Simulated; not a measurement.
# CH4GeO2 (SMILES O=C[O][GeH3]): PBE/def2-SVP

Aim: the vertical ionisation energy of CH4GeO2 at PBE/def2-SVP, from 2 runs. 

The calculation is run with an electronic-structure code.

53 further runs of the same task are left out: 53 set aside as unsound or not needed. Runs told in other sessions of the task aren't counted.

### 1 The structure to begin with

The species is CH4GeO2 (8 atoms), meant as a singlet with charge 0. As SMILES, `O=C[O][GeH3]`. Geometry: relaxed at PBE0-D4/def2-TZVP. This is one conformer, not always the lowest.

Bond lengths: O1–C2 1.203 Å, C2–O3 1.318 Å, O3–Ge4 1.840 Å, C2–H5 1.101 Å, Ge4–H6 1.528 Å, Ge4–H7 1.528 Å, Ge4–H8 1.531 Å. Angles: O1–C2–O3 124.7°, C2–O3–Ge4 113.7°, O1–C2–H5 123.7°, O3–C2–H5 111.6°, O3–Ge4–H6 108.6°, O3–Ge4–H7 108.6°, O3–Ge4–H8 100.3°, H6–Ge4–H7 113.7°, H6–Ge4–H8 112.4°, H7–Ge4–H8 112.4°.

### 2 The energy at PBE/def2-SVP

File input.yaml:

```yaml
crystal:
  periodic: [false, false, false]
  atoms:
    - {symbol: O, position_ang: [1.249800, -0.737800, 1.111600]}
    - {symbol: C, position_ang: [1.395900, 0.277800, 0.484100]}
    - {symbol: O, position_ang: [0.493200, 0.797800, -0.322800]}
    - {symbol: Ge, position_ang: [-1.061900, -0.180000, -0.421000]}
    - {symbol: H, position_ang: [2.310300, 0.889700, 0.516800]}
    - {symbol: H, position_ang: [-1.700900, -0.218500, 0.966900]}
    - {symbol: H, position_ang: [-0.732900, -1.562300, -0.983900]}
    - {symbol: H, position_ang: [-1.861500, 0.676100, -1.407500]}
basis:
  gaussian:
    orbitals: def2-SVP
output:
  orbitals: {seedname: orbitals}
total_charge: 0
hamiltonian:
  xc: pbe
accuracy: high
magnetization:
  spin_polarized: false
```

On the command line:

```
$ dft run input.yaml --threads 1 --pin off --max-ram 2610MiB --events-out events.jsonl --progress --plain --runs-dir runs
```

Log:

```text
Warning: RAYON_NUM_THREADS=1 ignored (pool sized by the plan → 1); use --threads N
Functional definition: PBE
  name "PBE"
  parameter kappa = 0.804
  parameter beta = 0.06672455060314922
  exchange = pbe_x(kappa = kappa, mu = beta*pi^2/3)
  correlation = pbe_c(beta = beta)
2075 factors; integrals over basis functions are off by at most 4.6e-9 eV
mean field evaluation 1: about -61684.0178 eV, gradient 5.7e1 eV
mean field evaluation 2: about -61662.2443 eV, gradient 1.2e2 eV
mean field evaluation 4: about -61689.1027 eV, gradient 1.7e1 eV
mean field evaluation 8: about -61689.5928 eV, gradient 2.0e-1 eV
mean field evaluation 16: about -61689.5929 eV, gradient 1.4e-5 eV
mean field -61689.59288129 eV, -2267.0507236794 hartree, gradient 9.7e-8 eV, S^2 0.000000; 0 other end points of the search recorded, 0 dependent functions left out
reference -61689.59288455 eV, -2267.0507237993 hartree; 29, 29 occupied and 65, 65 virtual orbitals, 2075 factors
Total energy: -61689.59288455 eV, -2267.0507237993 hartree
```

Run time: 6.3 s. Hardware: 1 thread of Arm Neoverse V2, shared host; peak memory 0.24 GiB.

### 3 The doublet cation, same level

File in.yaml:

```yaml
crystal:
  periodic: [false, false, false]
  atoms:
    - {symbol: O, position_ang: [1.249800, -0.737800, 1.111600]}
    - {symbol: C, position_ang: [1.395900, 0.277800, 0.484100]}
    - {symbol: O, position_ang: [0.493200, 0.797800, -0.322800]}
    - {symbol: Ge, position_ang: [-1.061900, -0.180000, -0.421000]}
    - {symbol: H, position_ang: [2.310300, 0.889700, 0.516800]}
    - {symbol: H, position_ang: [-1.700900, -0.218500, 0.966900]}
    - {symbol: H, position_ang: [-0.732900, -1.562300, -0.983900]}
    - {symbol: H, position_ang: [-1.861500, 0.676100, -1.407500]}
basis:
  gaussian:
    orbitals: def2-SVP
total_charge: 1
magnetization:
  spin_polarized: true
  initial_magnetization: 1
hamiltonian:
  xc: {name: PBE}
accuracy: high
output: {orbitals: {seedname: orbitals}}
```

On the command line:

```
$ dft run in.yaml --threads 1 --pin off --max-ram 2610MiB --events-out events.jsonl --progress --plain --runs-dir runs
```

Log, cut to the lines that bear on the results:

```text
Warning: RAYON_NUM_THREADS=1 ignored (pool sized by the plan → 1); use --threads N
[... 6 set-up lines as earlier in the session ...]
2075 factors; integrals over basis functions are off by at most 4.6e-9 eV
mean field evaluation 1: about -61661.4418 eV, gradient 6.3e1 eV
mean field evaluation 2: about -61367.4285 eV, gradient 2.0e2 eV
mean field evaluation 4: about -61658.9956 eV, gradient 6.7e1 eV
mean field evaluation 8: about -61676.3548 eV, gradient 1.8e1 eV
mean field evaluation 16: about -61679.1244 eV, gradient 8.8e-1 eV
mean field evaluation 32: about -61678.5119 eV, gradient 9.4e0 eV
mean field evaluation 64: about -61678.7140 eV, gradient 4.5e0 eV
mean field -61679.13383552 eV, -2266.6663608369 hartree, gradient 9.9e-9 eV, S^2 0.753108; 6 other end points of the search recorded, 0 dependent functions left out
reference -61679.13383883 eV, -2266.6663609585 hartree; 29, 28 occupied and 65, 66 virtual orbitals, 2075 factors
Total energy: -61679.13383883 eV, -2266.6663609585 hartree
```

Wall time 24 s (1 thread of Arm Neoverse V2, shared host); peak memory 0.32 GiB.

### 4 What came out

Level: PBE/def2-SVP.

| quantity | value |
| --- | --- |
| singlet CH4GeO2: total energy | -2267.05072 Eh |
| singlet CH4GeO2: HOMO energy | -6.50 eV |
| singlet CH4GeO2: LUMO energy | -0.95 eV |
| singlet CH4GeO2: HOMO–LUMO gap | 5.55 eV |
| doublet cation: total energy | -2266.66636 Eh |
| doublet cation: HOMO energy (highest over α and β) | -14.06 eV |
| doublet cation: LUMO energy (lowest over α and β) | -13.99 eV |
| doublet cation: ⟨S²⟩ | 0.753 |
| vertical ionisation energy (to the doublet cation) | 10.459 eV |

In words: The vertical ionisation energy comes to 10.46 eV (241 kcal/mol). −ε(HOMO) before ionisation, 6.50 eV, is 3.96 eV below this ionisation energy.
